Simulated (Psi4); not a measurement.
# InCNClF (SMILES N#[C][In]([F])[Cl]) at DSD-PBEP86/def2-SVP (core potential, density fitting for correlation)

What is the energy change on altering one bond length of InCNClF at DSD-PBEP86/def2-SVP (core potential, density fitting for correlation)? The job is set up through an ASE script.

Program for the calculation: Psi4 1.11.

3 further runs of the same task are left out: 2 that didn't finish, 1 set aside as unsound or not needed.

## Step 1: The structure to begin with

The species is InCNClF (5 atoms), meant as a singlet with charge 0. SMILES: `N#[C][In]([F])[Cl]`. Geometry: relaxed at PBE0-D4/def2-TZVP.

Bond lengths: N1–C2 1.152 Å, C2–In3 2.082 Å, In3–F4 1.924 Å, In3–Cl5 2.280 Å. Angles: N1–C2–In3 178.9°, C2–In3–F4 118.2°, C2–In3–Cl5 125.8°, F4–In3–Cl5 115.9°.

## Step 2: A single-point energy at DSD-PBEP86/def2-SVP (core potential, density fitting for correlation)

Contents of cclfinn_ase.py:

```python
import numpy as np
from ase.calculators.psi4 import Psi4
from ase import Atoms

mol = Atoms(['N', 'C', 'In', 'F', 'Cl'], positions=[
    [-1.392600, 1.451400, 1.648800],
    [-0.781900, 0.784400, 0.934900],
    [0.330400, -0.389600, -0.376400],
    [0.434400, -2.280900, -0.039700],
    [1.459700, 0.361000, -2.209100],
])
calc = Psi4(atoms=mol, method='dsd-pbep86', basis='def2-SVP', memory='2200MB', num_threads=1, charge=0, multiplicity=1, label='cclfinn')
calc.psi4.set_options({'puream': True, 'e_convergence': 1e-09, 'd_convergence': 1e-08, 'scf_type': 'pk', 'dft_radial_points': 99, 'dft_spherical_points': 590, 'num_frozen_docc': 12})
mol.calc = calc

print(f'energy: {mol.get_potential_energy():.6f} eV')
```

Command:

```
$ python cclfinn_ase.py
```

cclfinn.dat:

```text
[...]
    !!!  WARNING: ECP capability is in beta. Please check occupations closely.  !!!
[...]
  Running in c1 symmetry.
[...]
  Nuclear repulsion =  275.341192797407359
[...]
  Multiplicity = 1
[...]
  Nalpha       = 30
  Nbeta        = 30
[...]
    Number of basis functions: 86
[...]
   @RKS iter   1:  -841.16187014598268   -1.93788e+00   6.22096e-03 DIIS/ADIIS
[...]
   @RKS iter  13:  -841.29285972716025   -6.25278e-12   9.03013e-09 DIIS
[...]
    Orbital Energies [Eh]
    ---------------------
    Doubly Occupied:
       1A   -103.663995     2A    -25.688431     3A    -15.173158
       4A    -10.920732     5A    -10.199742     6A     -7.771332
       7A     -7.767481     8A     -7.767131     9A     -5.233207
      10A     -3.547418    11A     -3.540365    12A     -3.538253
      13A     -1.367263    14A     -1.130002    15A     -1.065802
      16A     -1.041199    17A     -1.037264    18A     -1.035479
      19A     -1.028605    20A     -0.979577    21A     -0.648879
      22A     -0.563255    23A     -0.536897    24A     -0.534840
      25A     -0.511545    26A     -0.482502    27A     -0.466975
      28A     -0.462399    29A     -0.446474    30A     -0.441704
[...]
  @RKS Final Energy:  -841.29285972716025
   => Energetics <=
    Nuclear Repulsion Energy =            275.3411927974073592
    One-Electron Energy =               -1782.3765673655261708
    Two-Electron Energy =                 685.0893996700589241
    DFT Exchange-Correlation Energy =     -19.3468848291003397
    Empirical Dispersion Energy =           0.0000000000000000
    VV10 Nonlocal Energy =                  0.0000000000000000
    Total Energy =                       -841.2928597271602484
[...]
 Multipole Moments:
 ------------------------------------------------------------------------------------
     Multipole            Electronic (a.u.)      Nuclear  (a.u.)        Total (a.u.)
 ------------------------------------------------------------------------------------
 L = 1.  Multiply by 2.5417464519 to convert [e a0] to [Debye]
 Dipole X            :         -0.0088183            0.3220593            0.3132410
 Dipole Y            :        -11.9629825           12.0493539            0.0863714
 Dipole Z            :          3.1053311           -3.5816097           -0.4762786
 Magnitude           :                                                    0.5765598
[...]
```

On the terminal:

```text
energy: -22902.429226 eV
```

Run time: 6.9 s. Hardware: 1 thread of Intel Xeon 6975P-C (Granite Rapids), shared host; peak memory 0.81 GiB.

## Step 3: The distorted shape at the same level

Contents of cclfinn.xyz:

```xyz
5
CClFInN
N     -1.575799     1.651488     1.862957
C     -0.781900     0.784400     0.934900
In     0.330400    -0.389600    -0.376400
F      0.434400    -2.280900    -0.039700
Cl     1.459700     0.361000    -2.209100
```

Contents of cclfinn_ase.py:

```python
import numpy as np
from ase.calculators.psi4 import Psi4
from ase.io import read

a = read('cclfinn.xyz')
calc = Psi4(atoms=a, method='dsd-pbep86', basis='def2-SVP', memory='2200MB', num_threads=1, charge=0, multiplicity=1, label='psi4-calc')
calc.psi4.set_options({'puream': True, 'e_convergence': 1e-09, 'd_convergence': 1e-08, 'scf_type': 'pk', 'dft_radial_points': 99, 'dft_spherical_points': 590, 'num_frozen_docc': 12})
a.calc = calc

print(f'energy: {a.get_potential_energy():.6f} eV')
```

Command:

```
$ python cclfinn_ase.py
```

psi4-calc.dat:

```text
[...]
    !!!  WARNING: ECP capability is in beta. Please check occupations closely.  !!!
[...]
  Running in c1 symmetry.
[...]
  Nuclear repulsion =  267.285799018435910
[...]
  Multiplicity = 1
[...]
  Nalpha       = 30
  Nbeta        = 30
[...]
    Number of basis functions: 86
[...]
   @RKS iter   1:  -841.02200089063297   -2.30493e+00   5.66282e-03 DIIS/ADIIS
[...]
   @RKS iter  16:  -841.12541763471415   -1.36424e-12   6.81175e-09 DIIS
[...]
    Orbital Energies [Eh]
    ---------------------
    Doubly Occupied:
       1A   -103.666228     2A    -25.690785     3A    -15.257288
       4A    -11.003886     5A    -10.201934     6A     -7.773559
       7A     -7.769630     8A     -7.769295     9A     -5.236947
      10A     -3.550835    11A     -3.544445    12A     -3.542115
      13A     -1.369328    14A     -1.069011    15A     -1.049799
      16A     -1.040849    17A     -1.039080    18A     -1.032283
      19A     -0.997026    20A     -0.982042    21A     -0.691856
      22A     -0.574792    23A     -0.539551    24A     -0.536819
      25A     -0.506191    26A     -0.473768    27A     -0.449543
      28A     -0.442982    29A     -0.394053    30A     -0.393238
[...]
  @RKS Final Energy:  -841.12541763471415
   => Energetics <=
    Nuclear Repulsion Energy =            267.2857990184359096
    One-Electron Energy =               -1765.9899759205222836
    Two-Electron Energy =                 676.8468344910812675
    DFT Exchange-Correlation Energy =     -19.2680752237090012
    Empirical Dispersion Energy =           0.0000000000000000
    VV10 Nonlocal Energy =                  0.0000000000000000
    Total Energy =                       -841.1254176347141538
[...]
 Multipole Moments:
 ------------------------------------------------------------------------------------
     Multipole            Electronic (a.u.)      Nuclear  (a.u.)        Total (a.u.)
 ------------------------------------------------------------------------------------
 L = 1.  Multiply by 2.5417464519 to convert [e a0] to [Debye]
 Dipole X            :          0.9474988           -0.6087164            0.3387824
 Dipole Y            :        -13.0008158           13.0659372            0.0651214
 Dipole Z            :          1.9856826           -2.4935463           -0.5078637
 Magnitude           :                                                    0.6139543
[...]
```

On the terminal:

```text
energy: -22899.481504 eV
```

It took 7.5 s on 1 thread of Intel Xeon 6975P-C (Granite Rapids), shared host; peak memory 0.8 GiB.

## Step 4: Summary of results

Level: DSD-PBEP86/def2-SVP (core potential, density fitting for correlation), 12 core orbitals frozen.

```
                                                         quantity          value
                                        first shape: total energy  -841.64876 Eh
                   first shape: HOMO energy (SCF part's orbitals)      -12.02 eV
                   first shape: LUMO energy (SCF part's orbitals)       -0.85 eV
                 first shape: HOMO–LUMO gap (SCF part's orbitals)       11.16 eV
                                    distorted shape: total energy  -841.54043 Eh
               distorted shape: HOMO energy (SCF part's orbitals)      -10.70 eV
               distorted shape: LUMO energy (SCF part's orbitals)       -1.53 eV
             distorted shape: HOMO–LUMO gap (SCF part's orbitals)        9.17 eV
energy change with the N1–C2 bond stretched from 1.152 to 1.498 Å       2.948 eV
```

**Reading.** With the N1–C2 bond stretched from 1.152 to 1.498 Å the energy rises by 2.95 eV (68 kcal/mol). The first shape isn't relaxed at this level, so the change isn't measured from a minimum.
